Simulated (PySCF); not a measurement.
**From one method to the next for PbI⁻ (triplet)**

Aim: see what other levels and later steps give for PbI⁻ (triplet).

Computed with PySCF 2.14.0. Level: method and basis as typed in the scripts.

6 further runs of the same task are left out: 2 for a known fault of the program, 4 that didn't finish.

**1. Where the work starts**

PbI⁻ (triplet): 2 atoms, charge -1, spin multiplicity 3.

Bond lengths: Pb1–I2 2.805 Å.

**2. The run that the others are compared with**

The input, input.py:

```python
from pyscf import gto, scf

mol = gto.M(
    atom='Pb 0 0 0; I 0 0 2.805',
    basis='def2-svp',
    ecp={'Pb': 'def2-svp', 'I': 'def2-svp'},
    charge=-1,
    spin=2,
    verbose=4,
)
mf = scf.UHF(mol)
mf.kernel()
mf.stability(internal=True, external=True)
mf.dip_moment()
print('orbital energies (hartree):', [e[max(0, n-3):n+3].round(4) for e, n in zip(mf.mo_energy, mol.nelec)])
```

Launch:

```
python input.py
```

The log of this run is left out.

Base result: E(SCF) = -488.584146 Eh, 13 cycles, ⟨S²⟩ = 2.014, internal stable; real -> complex stable; UHF/UKS -> GHF/GKS stable.

The bond length is a typed value, not an optimised one. The dipole of an ion depends on the origin. The triplet is typed in the script; nothing here shows that it is the ground state.

**3. MP2**

Run 1 changes step after the SCF: stability → mp2.

Edit input.py of step 2 so:

```diff
@@ -1,2 +1,2 @@
-from pyscf import gto, scf
+from pyscf import gto, scf, mp
 
@@ -12,3 +12,3 @@
 mf.kernel()
-mf.stability(internal=True, external=True)
+mp.MP2(mf).kernel()
 mf.dip_moment()
```

Launch:

```
python input.py
```

The log of the run:

```text
PySCF version 2.14.0

[INPUT] verbose = 4
[INPUT] num. atoms = 2
[INPUT] num. electrons = 48
[INPUT] charge = -1
[INPUT] spin (= nelec alpha-beta = 2S) = 2
[INPUT] symmetry False subgroup None
[INPUT] Mole.unit = angstrom
[INPUT] Symbol           X                Y                Z      unit          X                Y                Z       unit  Magmom
[INPUT]  1 Pb     0.000000000000   0.000000000000   0.000000000000 AA    0.000000000000   0.000000000000   0.000000000000 Bohr   0.0
[INPUT]  2 I      0.000000000000   0.000000000000   2.805000000000 AA    0.000000000000   0.000000000000   5.300681779405 Bohr   0.0

nuclear repulsion = 103.760237435294
number of shells = 20
number of NR pGTOs = 122
number of NR cGTOs = 52
basis = def2-svp
ecp = {'Pb': 'def2-svp', 'I': 'def2-svp'}

******** <class 'pyscf.scf.uhf.UHF'> ********
method = UHF
initial guess = minao
damping factor = 0
level_shift factor = 0
DIIS = <class 'pyscf.scf.diis.CDIIS'>
diis_start_cycle = 1
diis_space = 8
diis_damp = 0
SCF conv_tol = 1e-09
SCF conv_tol_grad = None
SCF max_cycles = 50
direct_scf = True
direct_scf_tol = 1e-13
number electrons alpha = 25  beta = 23
Set gradient conv threshold to 3.16228e-05
init E= -431.796067742489
[... the frontier-level lines of each cycle are left out ...]

cycle= 1 E= -487.1750391607  delta_E= -55.4  |g|= 1.74  |ddm|= 10.5
cycle= 2 E= -488.330027976718  delta_E= -1.15  |g|= 0.77  |ddm|= 4.52
cycle= 3 E= -488.57829653227  delta_E= -0.248  |g|= 0.0727  |ddm|= 1.13
cycle= 4 E= -488.583553938728  delta_E= -0.00526  |g|= 0.0203  |ddm|= 0.206
cycle= 5 E= -488.584045732729  delta_E= -0.000492  |g|= 0.0071  |ddm|= 0.0613
cycle= 6 E= -488.584135719153  delta_E= -9e-05  |g|= 0.00192  |ddm|= 0.0362
cycle= 7 E= -488.584143396768  delta_E= -7.68e-06  |g|= 0.000781  |ddm|= 0.0101
cycle= 8 E= -488.584145338319  delta_E= -1.94e-06  |g|= 0.000328  |ddm|= 0.00549
cycle= 9 E= -488.584145739855  delta_E= -4.02e-07  |g|= 0.000167  |ddm|= 0.00192
cycle= 10 E= -488.584145877897  delta_E= -1.38e-07  |g|= 6.19e-05  |ddm|= 0.00132
cycle= 11 E= -488.584145896485  delta_E= -1.86e-08  |g|= 1.85e-05  |ddm|= 0.000512
cycle= 12 E= -488.584145897855  delta_E= -1.37e-09  |g|= 5.87e-06  |ddm|= 0.000117
cycle= 13 E= -488.584145897977  delta_E= -1.22e-10  |g|= 1.2e-06  |ddm|= 3.89e-05
Extra cycle  E= -488.58414589798  delta_E= -2.96e-12  |g|= 6.28e-07  |ddm|= 3.36e-06
converged SCF energy = -488.58414589798  <S^2> = 2.0144416  2S+1 = 3.0096124

******** <class 'pyscf.mp.ump2.UMP2'> ********
nocc = (np.int64(25), np.int64(23)), nmo = (52, 52)
E(UMP2) = -488.803377654546  E_corr = -0.219231756566042
E(SCS-UMP2) = -488.786037065645  E_corr = -0.201891167664652
E_corr(same-spin) = -0.0706003156322293
E_corr(oppo-spin) = -0.148631440933813

WARN: System has nonzero charge -1; the dipole moment is origin-dependent.
Location of origin: [0. 0. 0.]

Dipole moment(X, Y, Z, Debye):  0.00000, -0.00000, -6.77535
orbital energies (hartree): [array([-0.1795, -0.057 , -0.057 ,  0.2352,  0.4715,  0.5042]), array([-0.1756, -0.1756, -0.1628,  0.2335,  0.2335,  0.2615])]
```

It took 1.2 s on 1 thread, shared host.

This run: E(SCF) = -488.584146 Eh (no change), 13 cycles, E(MP2) − E(SCF) = -0.21923 Eh, ⟨S²⟩ = 2.014.

**4. MP2**

Run 2 changes step after the SCF: stability → mp2; frozen orbitals: none → 8.

Edit input.py of step 2 so:

```diff
@@ -1,2 +1,2 @@
-from pyscf import gto, scf
+from pyscf import gto, scf, mp
 
@@ -12,3 +12,3 @@
 mf.kernel()
-mf.stability(internal=True, external=True)
+mp.MP2(mf, frozen=8).kernel()
 mf.dip_moment()
```

Launch:

```
python input.py
```

The log of the run:

```text
[... 36 set-up lines left out, the same as in an earlier log ...]
init E= -431.796067742489
[... the frontier-level lines of each cycle are left out ...]

cycle= 1 E= -487.1750391607  delta_E= -55.4  |g|= 1.74  |ddm|= 10.5
cycle= 2 E= -488.330027976718  delta_E= -1.15  |g|= 0.77  |ddm|= 4.52
cycle= 3 E= -488.57829653227  delta_E= -0.248  |g|= 0.0727  |ddm|= 1.13
cycle= 4 E= -488.583553938728  delta_E= -0.00526  |g|= 0.0203  |ddm|= 0.206
cycle= 5 E= -488.584045732729  delta_E= -0.000492  |g|= 0.0071  |ddm|= 0.0613
cycle= 6 E= -488.584135719153  delta_E= -9e-05  |g|= 0.00192  |ddm|= 0.0362
cycle= 7 E= -488.584143396768  delta_E= -7.68e-06  |g|= 0.000781  |ddm|= 0.0101
cycle= 8 E= -488.584145338319  delta_E= -1.94e-06  |g|= 0.000328  |ddm|= 0.00549
cycle= 9 E= -488.584145739855  delta_E= -4.02e-07  |g|= 0.000167  |ddm|= 0.00192
cycle= 10 E= -488.584145877897  delta_E= -1.38e-07  |g|= 6.19e-05  |ddm|= 0.00132
cycle= 11 E= -488.584145896485  delta_E= -1.86e-08  |g|= 1.85e-05  |ddm|= 0.000512
cycle= 12 E= -488.584145897855  delta_E= -1.37e-09  |g|= 5.87e-06  |ddm|= 0.000117
cycle= 13 E= -488.584145897977  delta_E= -1.22e-10  |g|= 1.2e-06  |ddm|= 3.89e-05
Extra cycle  E= -488.58414589798  delta_E= -2.96e-12  |g|= 6.28e-07  |ddm|= 3.36e-06
converged SCF energy = -488.58414589798  <S^2> = 2.0144416  2S+1 = 3.0096124

******** <class 'pyscf.mp.ump2.UMP2'> ********
nocc = (np.int64(17), np.int64(15)), nmo = (44, 44)
frozen orbitals 8
E(UMP2) = -488.775796071229  E_corr = -0.191650173248421
E(SCS-UMP2) = -488.761170562796  E_corr = -0.177024664815965
E_corr(same-spin) = -0.0611025497101609
E_corr(oppo-spin) = -0.13054762353826

WARN: System has nonzero charge -1; the dipole moment is origin-dependent.
Location of origin: [0. 0. 0.]

Dipole moment(X, Y, Z, Debye):  0.00000, -0.00000, -6.77535
orbital energies (hartree): [array([-0.1795, -0.057 , -0.057 ,  0.2352,  0.4715,  0.5042]), array([-0.1756, -0.1756, -0.1628,  0.2335,  0.2335,  0.2615])]
```

Run time: 1.1 s. Hardware: 1 thread, shared host.

Outcome: E(SCF) = -488.584146 Eh (no change), 13 cycles, E(MP2) − E(SCF) = -0.19165 Eh, ⟨S²⟩ = 2.014.

(Part 1 of 2 ends here.)
